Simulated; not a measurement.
# BPb: structure types compared, part 3 of 4

Aim: relax 2 candidate structures of BPb by the same steps and rank them by energy.

DFT PBE, scalar-relativistic, plane waves, PAW. Earlier steps stand in the parts before.

### Step 5. Reading the log


The program refused the input before any cycle. The line that matters: «inconsistent input (hamiltonian.hubbard.sites[].l, hamiltonian.hubbard.sites[].shell): hamiltonian.hubbard: the Pb pseudopotential carries no l=3 pseudo-atomic shell — pick an l its table provides»

Look at the input: hamiltonian.hubbard.sites is [{species: Pb, l: f, u_eff: 4.0}]. The Hubbard term names a species or shell that the system's potentials don't have.

Fix: delete hamiltonian.hubbard.sites.

### Step 6. Candidate B: rock salt type (Fm-3m, No. 225)

It takes space group Fm-3m (No. 225, cubic). Conventional cell: a = 5.332 Å, b = 5.332 Å, c = 5.332 Å, α = 90.00°, β = 90.00°, γ = 90.00°. Around B (site symmetry m-3m) lie 6 Pb at 2.67 Å. Around Pb (site symmetry m-3m) lie 6 B at 2.67 Å.

```cif
data_structure
_symmetry_space_group_name_H-M 'Fm-3m'
_symmetry_Int_Tables_number 225
_cell_length_a 5.3322
_cell_length_b 5.3322
_cell_length_c 5.3322
_cell_angle_alpha 90.000
_cell_angle_beta 90.000
_cell_angle_gamma 90.000
_cell_volume 151.61
loop_
_atom_site_label
_atom_site_type_symbol
_atom_site_symmetry_multiplicity
_atom_site_Wyckoff_symbol
_atom_site_fract_x
_atom_site_fract_y
_atom_site_fract_z
_atom_site_occupancy
B1 B 4 a 0.00000 0.00000 0.00000 1
Pb1 Pb 4 b 0.50000 0.00000 0.00000 1
```

### Step 7. A first look at the start (candidate B)

input.yaml reads:

```yaml
crystal:
  lattice:
    - [0.0, 2.6661208989, 2.6661208989]
    - [2.6661208989, 0.0, 2.6661208989]
    - [2.6661208989, 2.6661208989, 0.0]
  atoms:
    - { symbol: B, position: [0.0, 0.0, 0.0] }
    - { symbol: Pb, position: [0.5, 0.5, 0.5] }
basis:
  ecutwfc: 420
kpoints:
  mp_grid: { grid: [6, 6, 6] }
hamiltonian:
  xc: pbe
scf:
  occupations: { method: gaussian, width: 0.1 }
  lower_state_search: "off"
output:
  forces: true
  stress: true
  eigenvalues: true
```

Command:

```sh
$ dft run input.yaml --threads 1 --pin off --max-ram 2560MiB --backend cpu --events-out ev --progress --plain --runs-dir out
```

The log of the run (excerpt; [...] marks lines left out):

```text
[...]
SCF converged after 6 iterations
Free energy (F): -12059.692481 eV
[...]
E sigma→0 (E₀):  -12059.690846 eV
Entropy (-TS):   -0.003269 eV (-1.634 meV/atom)
Fermi energy:    10.103961 eV
[...]
--- Forces (eV/Å), atoms counted from 1 ---
  atom   1  B     -0.00000000     0.00000000     0.00000000
  atom   2  Pb     0.00000000    -0.00000000     0.00000000
[...]
--- Stress (GPa, compression-positive) ---
       -2.179792      -0.000000       0.000000
        0.000000      -2.179792      -0.000000
        0.000000       0.000000      -2.179792
  P = ⅓ Tr σ = -2.1798 GPa (-21.798 kbar)
--- Band table (eV; the first three rows and the last of 16) ---
  k-point 0: bands = ["-6.3386", "-6.3386", "-6.3386", "-6.3030", "-6.3030", "-1.8879", "10.9674", "10.9674", "10.9674", "11.5227", "18.5407", "18.5407", "18.5407"]
[...]
```

Run time: 0.66 s. Hardware: 1 thread of Arm Neoverse V2, shared host; peak memory 0.27 GiB.

Read-out: pressure -2.2 GPa, largest force 0.00 eV/Å, gap on this mesh none (metal). The gap decides the next run's mesh: 18×18×18 points.

### Step 8. Full relaxation (candidate B)

input.yaml: that of step 7 with these lines changed.

```diff
@@ -11,3 +11,3 @@
 kpoints:
-  mp_grid: { grid: [6, 6, 6] }
+  mp_grid: { grid: [18, 18, 18] }
 hamiltonian:
@@ -16,3 +16,2 @@
   occupations: { method: gaussian, width: 0.1 }
-  lower_state_search: "off"
 output:
@@ -21 +20,10 @@
   eigenvalues: true
+  write_density: true
+  write_potential: true
+  elf: true
+  volumetric_format: npy
+relax:
+  adjacent_minimum: "off"
+  f_tol: 0.01
+  max_steps: 80
+  cell: { stress_tol: 0.05 }
```

Command:

```sh
$ dft run input.yaml --threads 1 --pin off --max-ram 2560MiB --backend cpu --events-out ev --progress --plain --runs-dir out
```

The log of the run:

```text
Warning: RAYON_NUM_THREADS=1 ignored (pool sized by the plan → 1); use --threads N
[... 9 set-up lines as earlier in the session ...]
Crystal: 2 atoms, lattice volume = 37.903 Å³
Basis set: ecut = 420 eV, 725 PW (Γ), exchange–correlation on 54×54×54 points (8 copies of the dense FFT grid, shifted against one another)
Bands: 13, of which v1, the nominal top of the filled ones, is band 9 counted from 1 (8 counted from 0)
Symmetry: 48 space group operations
Space group: Fm-3m (ITA 225), of the structure as read, at distance tolerance 3.4e-5 Å
k-points: 195 of 5832
[... 8 set-up lines as earlier in the session ...]
SCF iter   1: F=—  HF=-12059.682162 eV  |F-HF|=—  |Δ(HF+E_count)|=         —  Δρ=1.36e-3  dr2=8.20e-4  ethr=1.77e-3  ⟨swp⟩=5.7  Hψ=14632  notcnv=0
preconditioner: auto → Kerker (q_TF=auto, 2.387 Å⁻¹)  [metal: Δε(μ)=0.038 eV  Ē_g=16.530 eV  σ=0.100 eV  W_gap=0.21  n_scr=14 (ndim 8)  ℏωp=24.9 eV  f_vac=0.000  D(μ)=1.00/eV (n_scr^D=8)]
SCF iter   2: F=—  HF=-12059.681471 eV  |F-HF|=—  |Δ(HF+E_count)|=   6.91e-4  Δρ=8.40e-4  dr2=3.77e-4  ethr=4.82e-6  ⟨swp⟩=2.2  Hψ=5404  notcnv=0
SCF iter   3: F=—  HF=-12059.681556 eV  |F-HF|=—  |Δ(HF+E_count)|=   8.53e-5  Δρ=3.50e-4  dr2=4.54e-5  ethr=2.22e-6  ⟨swp⟩=2.1  Hψ=3838  notcnv=0
SCF iter   4: F=—  HF=-12059.681543 eV  |F-HF|=—  |Δ(HF+E_count)|=   1.28e-5  Δρ=1.71e-4  dr2=1.26e-5  ethr=2.67e-7  ⟨swp⟩=2.0  Hψ=4046  notcnv=0
SCF iter   5: F=—  HF=-12059.681544 eV  |F-HF|=—  |Δ(HF+E_count)|=   4.37e-7  Δρ=6.64e-5  dr2=1.48e-6  ethr=7.40e-8  ⟨swp⟩=2.0  Hψ=4096  notcnv=0
SCF iter   6: F=-12059.681543 eV  HF=-12059.681543 eV  |F-HF|=8.63e-8  |Δ(HF+E_count)|=   4.80e-7  Δρ=1.61e-5  dr2=9.01e-8  ethr=5.88e-10  ⟨swp⟩=9.4  Hψ=18628  notcnv=0
SCF 1 converged in 6 iterations: F = -12059.681543 eV  dr2 = 9.01e-8
relax step   1: F+E_penalty+E_count = -12059.68154334 eV  Δ(F+E_penalty+E_count) = +0.000e0 eV  max|allowed force component| = 2.136e-29 eV/Å  Δτ_max = 0.0000 Å  P = -2.743 GPa  Ω = 37.903 Å³  (6 SCF iters, dr2 threshold 1.00e-7 eV, accepted)
Crystal: 2 atoms, lattice volume = 34.924 Å³
Basis set: ecut = 420 eV, 701 PW (Γ), exchange–correlation on 54×54×54 points (8 copies of the dense FFT grid, shifted against one another)
[... 2 set-up lines as earlier in the session ...]
iter 1 solved again at ethr=1.55e-4 eV; its pass at ethr=3.10e-3 eV (dr2=2.63e-2 eV) is discarded
SCF iter   1: F=—  HF=-12059.694371 eV  |F-HF|=—  |Δ(HF+E_count)|=         —  Δρ=6.57e-3  dr2=2.62e-2  ethr=1.55e-4  ⟨swp⟩=1.1  Hψ=18337  notcnv=0
preconditioner: auto → none  [metal: Δε(μ)=0.038 eV  Ē_g=16.900 eV  σ=0.100 eV  W_gap=0.21  n_scr=8 (ndim 8)  ℏωp=25.9 eV  f_vac=0.000  D(μ)=0.79/eV (n_scr^D=0)]
SCF iter   2: F=—  HF=-12059.686040 eV  |F-HF|=—  |Δ(HF+E_count)|=   8.33e-3  Δρ=2.14e-3  dr2=1.32e-3  ethr=1.54e-4  ⟨swp⟩=2.1  Hψ=3918  notcnv=0
SCF iter   3: F=—  HF=-12059.685817 eV  |F-HF|=—  |Δ(HF+E_count)|=   2.23e-4  Δρ=8.38e-4  dr2=1.26e-4  ethr=7.75e-6  ⟨swp⟩=2.6  Hψ=4161  notcnv=0
SCF iter   4: F=—  HF=-12059.685865 eV  |F-HF|=—  |Δ(HF+E_count)|=   4.76e-5  Δρ=1.36e-4  dr2=3.42e-6  ethr=7.44e-7  ⟨swp⟩=1.7  Hψ=2833  notcnv=0
SCF iter   5: F=-12059.685867 eV  HF=-12059.685867 eV  |F-HF|=1.64e-8  |Δ(HF+E_count)|=   2.16e-6  Δρ=7.78e-6  dr2=1.16e-8  ethr=1.18e-9  ⟨swp⟩=11.7  Hψ=19707  notcnv=0
SCF 2 converged in 5 iterations: F = -12059.685867 eV  dr2 = 1.16e-8
  Residual-converged pass: ⟨swp⟩=1.0  Hψ=3324  notcnv=0  max |occ|·‖R‖ = 7.0e-9 eV (tolerance 1.0e-8 eV)  dr2=1.16e-8  dr2_onsite=1.73e-10  max |Δocc| = 5.2e-10
relax step   2: F+E_penalty+E_count = -12059.68586682 eV  Δ(F+E_penalty+E_count) = -4.323e-3 eV  max|allowed force component| = 1.369e-28 eV/Å  Δτ_max = 0.0000 Å  P = +2.885 GPa  Ω = 34.924 Å³  energy of the carried Pulay correction = +1.215e-3 eV  (5 SCF iters, dr2 threshold 2.00e-7 eV, accepted)
Crystal: 2 atoms, lattice volume = 36.390 Å³
iter 1 solved again at ethr=4.59e-5 eV; its pass at ethr=3.10e-3 eV (dr2=7.81e-3 eV) is discarded
SCF iter   1: F=—  HF=-12059.699263 eV  |F-HF|=—  |Δ(HF+E_count)|=         —  Δρ=3.48e-3  dr2=7.85e-3  ethr=4.59e-5  ⟨swp⟩=1.1  Hψ=17775  notcnv=0
preconditioner: auto → Kerker (q_TF=auto, 2.403 Å⁻¹)  [metal: Δε(μ)=0.036 eV  Ē_g=16.829 eV  σ=0.100 eV  W_gap=0.20  n_scr=14 (ndim 8)  ℏωp=25.4 eV  f_vac=0.000  D(μ)=0.90/eV (n_scr^D=8)]
SCF iter   2: F=—  HF=-12059.697249 eV  |F-HF|=—  |Δ(HF+E_count)|=   2.01e-3  Δρ=1.78e-3  dr2=1.92e-3  ethr=4.59e-5  ⟨swp⟩=1.1  Hψ=2556  notcnv=0
SCF iter   3: F=—  HF=-12059.696747 eV  |F-HF|=—  |Δ(HF+E_count)|=   5.02e-4  Δρ=3.05e-4  dr2=2.71e-5  ethr=1.13e-5  ⟨swp⟩=2.0  Hψ=2982  notcnv=0
SCF iter   4: F=—  HF=-12059.696761 eV  |F-HF|=—  |Δ(HF+E_count)|=   1.37e-5  Δρ=7.70e-5  dr2=2.35e-6  ethr=1.60e-7  ⟨swp⟩=2.1  Hψ=3010  notcnv=0
SCF iter   5: F=-12059.696763 eV  HF=-12059.696763 eV  |F-HF|=6.16e-8  |Δ(HF+E_count)|=   1.83e-6  Δρ=1.75e-5  dr2=1.25e-7  ethr=1.18e-9  ⟨swp⟩=9.0  Hψ=19296  notcnv=0
SCF 3 converged in 5 iterations: F = -12059.696763 eV  dr2 = 1.25e-7
relax step   3: F+E_penalty+E_count = -12059.69676273 eV  Δ(F+E_penalty+E_count) = -1.090e-2 eV  max|allowed force component| = 3.207e-28 eV/Å  Δτ_max = 0.0000 Å  P = -0.242 GPa  Ω = 36.390 Å³  energy of the carried Pulay correction = +6.049e-4 eV  (5 SCF iters, dr2 threshold 2.00e-7 eV, accepted)
Crystal: 2 atoms, lattice volume = 36.272 Å³
iter 1 solved again at ethr=2.35e-7 eV; its pass at ethr=3.10e-3 eV (dr2=3.99e-5 eV) is discarded
SCF iter   1: F=—  HF=-12059.696920 eV  |F-HF|=—  |Δ(HF+E_count)|=         —  Δρ=2.67e-4  dr2=4.58e-5  ethr=2.35e-7  ⟨swp⟩=2.0  Hψ=17071  notcnv=0
preconditioner: auto → Kerker (q_TF=auto, 2.405 Å⁻¹)  [metal: Δε(μ)=0.027 eV  Ē_g=16.787 eV  σ=0.100 eV  W_gap=0.15  n_scr=14 (ndim 8)  ℏωp=25.4 eV  f_vac=0.000  D(μ)=0.88/eV (n_scr^D=8)]
SCF iter   2: F=—  HF=-12059.696909 eV  |F-HF|=—  |Δ(HF+E_count)|=   1.08e-5  Δρ=1.35e-4  dr2=1.06e-5  ethr=2.35e-7  ⟨swp⟩=1.2  Hψ=2590  notcnv=0
SCF iter   3: F=—  HF=-12059.696906 eV  |F-HF|=—  |Δ(HF+E_count)|=   3.16e-6  Δρ=2.16e-5  dr2=1.63e-7  ethr=6.23e-8  ⟨swp⟩=1.9  Hψ=2861  notcnv=0
SCF iter   4: F=-12059.696906 eV  HF=-12059.696906 eV  |F-HF|=6.90e-9  |Δ(HF+E_count)|=   4.62e-9  Δρ=6.01e-6  dr2=1.09e-8  ethr=8.61e-10  ⟨swp⟩=9.8  Hψ=16660  notcnv=0
SCF 4 converged in 4 iterations: F = -12059.696906 eV  dr2 = 1.09e-8
relax step   4: F+E_penalty+E_count = -12059.69690635 eV  Δ(F+E_penalty+E_count) = -1.436e-4 eV  max|allowed force component| = 4.773e-29 eV/Å  Δτ_max = 0.0000 Å  P = -0.018 GPa  Ω = 36.272 Å³  energy of the carried Pulay correction = +6.531e-4 eV  (4 SCF iters, dr2 threshold 1.46e-7 eV, accepted)
Basis set: ecut = 420 eV, 725 PW (Γ), exchange–correlation on 50×50×50 points (8 copies of the dense FFT grid, shifted against one another)
[... 1 set-up line as earlier in the session ...]
iter 1 solved again at ethr=1.51e-7 eV; its pass at ethr=3.10e-3 eV (dr2=2.56e-5 eV) is discarded
SCF iter   1: F=—  HF=-12059.696334 eV  |F-HF|=—  |Δ(HF+E_count)|=         —  Δρ=6.81e-5  dr2=2.81e-7  ethr=1.51e-7  ⟨swp⟩=3.9  Hψ=22419  notcnv=0
preconditioner: auto → Kerker (q_TF=auto, 2.405 Å⁻¹)  [metal: Δε(μ)=0.028 eV  Ē_g=16.791 eV  σ=0.100 eV  W_gap=0.16  n_scr=14 (ndim 8)  ℏωp=25.4 eV  f_vac=0.000  D(μ)=0.88/eV (n_scr^D=8)]
SCF iter   2: F=—  HF=-12059.696340 eV  |F-HF|=—  |Δ(HF+E_count)|=   5.61e-6  Δρ=3.59e-5  dr2=7.13e-8  ethr=1.65e-9  ⟨swp⟩=2.4  Hψ=4207  notcnv=0
SCF iter   3: F=—  HF=-12059.696340 eV  |F-HF|=—  |Δ(HF+E_count)|=   2.59e-7  Δρ=5.10e-6  dr2=3.45e-9  ethr=4.19e-10  ⟨swp⟩=2.8  Hψ=4219  notcnv=0
SCF iter   4: F=—  HF=-12059.696340 eV  |F-HF|=—  |Δ(HF+E_count)|=   4.83e-9  Δρ=4.70e-7  dr2=7.51e-11  ethr=2.03e-11  ⟨swp⟩=2.0  Hψ=3220  notcnv=0
SCF iter   5: F=-12059.696340 eV  HF=-12059.696340 eV  |F-HF|=1.82e-12  |Δ(HF+E_count)|=  8.55e-11  Δρ=1.60e-7  dr2=9.22e-12  ethr=1.00e-12  ⟨swp⟩=7.6  Hψ=13574  notcnv=0
SCF 5 converged in 5 iterations: F = -12059.696340 eV  dr2 = 9.22e-12
relax step   5: F+E_penalty+E_count = -12059.69633984 eV  Δ(F+E_penalty+E_count) = +5.665e-4 eV  max|allowed force component| = 1.685e-29 eV/Å  Δτ_max = 0.0000 Å  P = -0.035 GPa  Ω = 36.272 Å³  stress off target by 3.52e-2 GPa  SCF on the basis re-selected at this cell (its energy is not comparable with the rows above)  (5 SCF iters)
basis re-selected at this cell: Δ(F+E_penalty+E_count) = +5.665e-4 eV, ΔP = -0.018 GPa vs the last step (what re-selecting the basis moved, of the pressure what is left beyond the Pulay correction that the steps carried, after the strain that the cell walked since its last selection, with what the two solves' SCF thresholds leave and, on support functions, any second-order correction that the steps lacked; it is no measure of the basis error at this ecutwfc). The dense FFT grid was sized anew with the basis: this SCF ran on 25×25×25 points, the steps before it on 27×27×27, so part of this shift can come from that change (see relax.cell in the input reference). This SCF's stress stands 3.52e-2 GPa from its target on what of the cell is left free (relax.cell.stress_tol is 5.00e-2 GPa) and its largest allowed force component is 1.68e-29 eV/Å (relax.f_tol is 1.00e-2 eV/Å): within both
SCF converged after 5 iterations
Free energy (F): -12059.696340 eV
Harris-Foulkes:  -12059.696340 eV  (|F-HF|=1.82e-12)
Internal energy: -12059.691951 eV  (E = F + TS)
E sigma→0 (E₀):  -12059.694145 eV
Entropy (-TS):   -0.004389 eV (-2.195 meV/atom)
Fermi energy:    10.930967 eV
--- Per-component energies (eV) ---
  E_band       = -14.954875
  E_kinetic    = 331.272967
  E_local      = -1008.736224  (includes V_loc(G=0)·N_el)
  E_nonlocal   = 364.292803
  E_hartree    = 404.027820
  E_xc         = -249.736098
  E_vxc        = -166.827540  (∫ρ·V_xc dr)
  E_paw        = -10487.563768  (= ΣΔE_a)
  E_vpaw       = -343.012476  (= ΣTr[D̂ρ^β])
  E_aug_tail   = 0.000042  (compensation charges beyond the density's cutoff)
  E_ewald      = -1413.249491
  E_smearing   = -0.004389  (= −TS)
  E_closure    = -0.000000  (closes the sum)
  Σ components = -12059.696340   (vs F -12059.696340, Δ=0.00e0)
--- Forces (eV/Å), atoms counted from 1 ---
  atom   1  B     -0.00000000     0.00000000    -0.00000000
  atom   2  Pb     0.00000000    -0.00000000    -0.00000000
  max |Σ_I F_I| component: 3.36e-29 eV/Å
--- Stress (GPa, compression-positive) ---
       -0.035179       0.000000       0.000000
        0.000000      -0.035179       0.000000
        0.000000       0.000000      -0.035179
  P = ⅓ Tr σ = -0.0352 GPa (-0.352 kbar)
--- Band table (eV; the first three rows and the last of 195) ---
  k-point 0: bands = ["-5.7470", "-5.7470", "-5.7470", "-5.7053", "-5.7053", "-1.5827", "11.6027", "11.6027", "11.6027", "12.6219", "19.5406", "19.5406", "19.5406"]
  k-point 1: bands = ["-5.7470", "-5.7442", "-5.7442", "-5.7065", "-5.7065", "-1.5319", "11.0516", "11.6183", "11.6183", "13.0630", "18.9859", "19.2596", "19.2596"]
  k-point 2: bands = ["-5.7472", "-5.7394", "-5.7394", "-5.7067", "-5.7067", "-1.3791", "10.1034", "11.6655", "11.6655", "13.6813", "18.0708", "18.6401", "18.6401"]
  k-point 194: bands = ["-5.8786", "-5.7297", "-5.6965", "-5.6785", "-5.5482", "3.4670", "5.4832", "6.8677", "7.3993", "13.6453", "16.7214", "18.3484", "19.1174"]
--- Relaxed structure (4 steps of the walk, 4 accepted, 1 SCFs on fresh bases) ---
  F+E_penalty+E_count = -12059.69633984 eV   max|allowed force component| = 1.685e-29 eV/Å   (the final SCF, on the basis selected at the relaxed cell)
  cell:  # Å, volume = 36.2722 Å³
    - [1.4267041692107653e-33, 2.627329457258254, 2.627329457258254]
    - [2.627329457258254, -1.095506753059571e-33, 2.627329457258254]
    - [2.627329457258254, 2.627329457258254, 4.840585771380618e-34]
  atoms:
    - { symbol: B, position: [-1.429693735914667e-35, 1.2039526197178232e-35, 2.708893394398397e-35] }
    - { symbol: Pb, position: [0.5, 0.5, 0.5] }
```

Run time: 27 s. Hardware: 1 thread of Arm Neoverse V2, shared host; peak memory 0.39 GiB.

The steps of the relaxation:

```
step  E - E(step 1) (eV/cell)  largest force component (eV/Å)  pressure (GPa)  volume (Å³)
   1                   0.0000                          0.0000           -2.74        37.90
   2                  -0.0043                          0.0000            2.88        34.92
   3                  -0.0152                          0.0000           -0.24        36.39
   4                  -0.0154                          0.0000           -0.02        36.27
   5                  -0.0148                          0.0000           -0.04        36.27
```

Step 1 is the start. Step 5 repeats the geometry before it on a plane-wave basis chosen anew for that cell, so its energy need not be comparable with the rows above.

Lengths and angles in the start's conventional setting:

|  | before | after | change |
| --- | --- | --- | --- |
| a (Å) | 5.332 | 5.255 | -1.5 % |
| b (Å) | 5.332 | 5.255 | -1.5 % |
| c (Å) | 5.332 | 5.255 | -1.5 % |
| volume (Å³/atom) | 18.95 | 18.14 | -4.3 % |
| shortest distance (Å) | 2.666 | 2.627 | -1.5 % |
| space group (0.01 Å) | Fm-3m | Fm-3m | same |

Forces and stress were held to the start's 48 operations: a distortion of lower symmetry was not tested.

The maps below are laid out on this run's own conventional cell (a, b, c = 5.255, 5.255, 5.255 Å).

Density in a lattice plane of the grid's cell (edges 5.25 and 5.25 Å, at 0.000 of the third edge), which holds B and Pb.

Ten even steps from ' ' (0.11 e/Å³) to '@' (9.73 e/Å³):
```
                  ::==**%%**==::                
                  ..::--==--::..                
                      ......                    
                                                
                                                
                                                
....                                          ..
==--::..                                  ..::--
%%**==::                                  ::==**
@@%%++::..                              ..::++%%
%%**==::                                  ::==**
==--::..                                  ..::--
....                                          ..
                                                
                                                
                                                
                      ......                    
                  ..::--==--::..                
                  ::==**%%**==::                
                ..::++%%@@%%++::..              
```
Columns run along the first of these edges and rows up along the second, over one cell in 24 and 20 even steps from the bottom left corner. Atoms in the plane (fractional): B at (0.00, 0.00), B at (0.50, 0.50), Pb at (0.00, 0.50), Pb at (0.50, 1.00).

ELF in the same plane.

Values, 12 rows by 12 columns:
```
0.37 0.65 0.68 0.36 0.37 0.22 0.07 0.22 0.37 0.36 0.68 0.65
0.74 0.68 0.45 0.24 0.29 0.37 0.37 0.37 0.29 0.24 0.45 0.68
0.40 0.36 0.24 0.15 0.24 0.36 0.40 0.36 0.24 0.15 0.24 0.36
0.37 0.37 0.29 0.24 0.45 0.68 0.74 0.68 0.45 0.24 0.29 0.37
0.07 0.22 0.37 0.36 0.68 0.65 0.37 0.65 0.68 0.36 0.37 0.22
0.01 0.07 0.37 0.40 0.74 0.37 0.02 0.37 0.74 0.40 0.37 0.07
0.07 0.22 0.37 0.36 0.68 0.65 0.37 0.65 0.68 0.36 0.37 0.22
0.37 0.37 0.29 0.24 0.45 0.68 0.74 0.68 0.45 0.24 0.29 0.37
0.40 0.36 0.24 0.15 0.24 0.36 0.40 0.36 0.24 0.15 0.24 0.36
0.74 0.68 0.45 0.24 0.29 0.37 0.37 0.37 0.29 0.24 0.45 0.68
0.37 0.65 0.68 0.36 0.37 0.22 0.07 0.22 0.37 0.36 0.68 0.65
0.02 0.37 0.74 0.40 0.37 0.07 0.01 0.07 0.37 0.40 0.74 0.37
```
Columns run along the first of these edges and rows up along the second, over one cell in 12 and 12 even steps from the bottom left corner. Atoms in the plane (fractional): B at (0.00, 0.00), B at (0.50, 0.50), Pb at (0.00, 0.50), Pb at (0.50, 1.00).

Both are smooth fields of the valence electrons: close to the nuclei they are not physical.

Maxima of ELF outside the ion cores: 0.78 in the shell around B, 0.8 Å from B.

### Step 9. Changed: pseudopotentials.kind nc, pseudopotentials.accuracy standard

input.yaml reads:

```yaml
crystal:
  lattice:
    - [0.0, 2.6273294573, 2.6273294573]
    - [2.6273294573, 0.0, 2.6273294573]
    - [2.6273294573, 2.6273294573, 0.0]
  atoms:
    - { symbol: B, position: [0.0, 0.0, 0.0] }
    - { symbol: Pb, position: [0.5, 0.5, 0.5] }
basis:
  ecutwfc: 420
kpoints:
  mp_grid: { grid: [18, 18, 18] }
hamiltonian:
  xc: pbe
  pseudopotentials: { kind: nc, accuracy: standard }
scf:
  occupations: { method: gaussian, width: 0.1 }
output:
  forces: true
  eigenvalues: true
  stress: true
```

Command:

```sh
$ dft run input.yaml --threads 1 --pin off --max-ram 2560MiB --backend cpu --events-out ev --progress --plain --runs-dir out
```

The log of the run (excerpt; [...] marks lines left out):

```text
Warning: basis.ecutwfc = 420 eV is below the records' recommended 1034.032677 eV, and the density's cutoff is lower with it unless basis.ecutrho_ratio is high enough to keep the records' density cutoff: compare with a run at a higher cutoff
Warning: RAYON_NUM_THREADS=1 ignored (pool sized by the plan → 1); use --threads N
[...]
Pseudopotentials: kind: nc
Pseudopotential: B, nc, valence charge 3, recommended cutoff 1034.032677 eV (normal), B.nc.paw (PseudoDojo's, or run here from an input of PseudoDojo's; its table is named by hamiltonian.pseudopotentials.accuracy)
[...]
Entropy (-TS):   -0.004456 eV (-2.228 meV/atom)
Fermi energy:    11.410464 eV
[...]
--- Forces (eV/Å), atoms counted from 1 ---
  atom   1  B     -0.00000000    -0.00000000     0.00000000
  atom   2  Pb     0.00000000    -0.00000000    -0.00000000
[...]
--- Stress (GPa, compression-positive) ---
       -0.110436       0.000000       0.000000
       -0.000000      -0.110436       0.000000
        0.000000      -0.000000      -0.110436
  P = ⅓ Tr σ = -0.1104 GPa (-1.104 kbar)
--- Band table (eV; the first three rows and the last of 195) ---
  k-point 0: bands = ["-5.4652", "-5.4652", "-5.4652", "-5.3739", "-5.3739", "-1.1792", "12.0928", "12.0928", "12.0928", "12.9674", "19.9665", "19.9665", "19.9665"]
[...]
```

Run time: 4 s. Hardware: 1 thread of Arm Neoverse V2, shared host; peak memory 0.3 GiB.

```csv
run,ending,energy change,pressure (GPa),gap (eV),force (eV/Å),cycles,time
step 8,converged,-,0.0,0.00,0.00,-,27 s
variant,converged,not comparable,-0.1,0.00,0.00,7,4 s
```

Total energies don't compare across a change of potentials; pressure, gap, moments and forces, where computed, barely move. The cutoff is far under what these potentials recommend, so these values carry a basis error that can be large.

(Continued in part 4 of 4.)
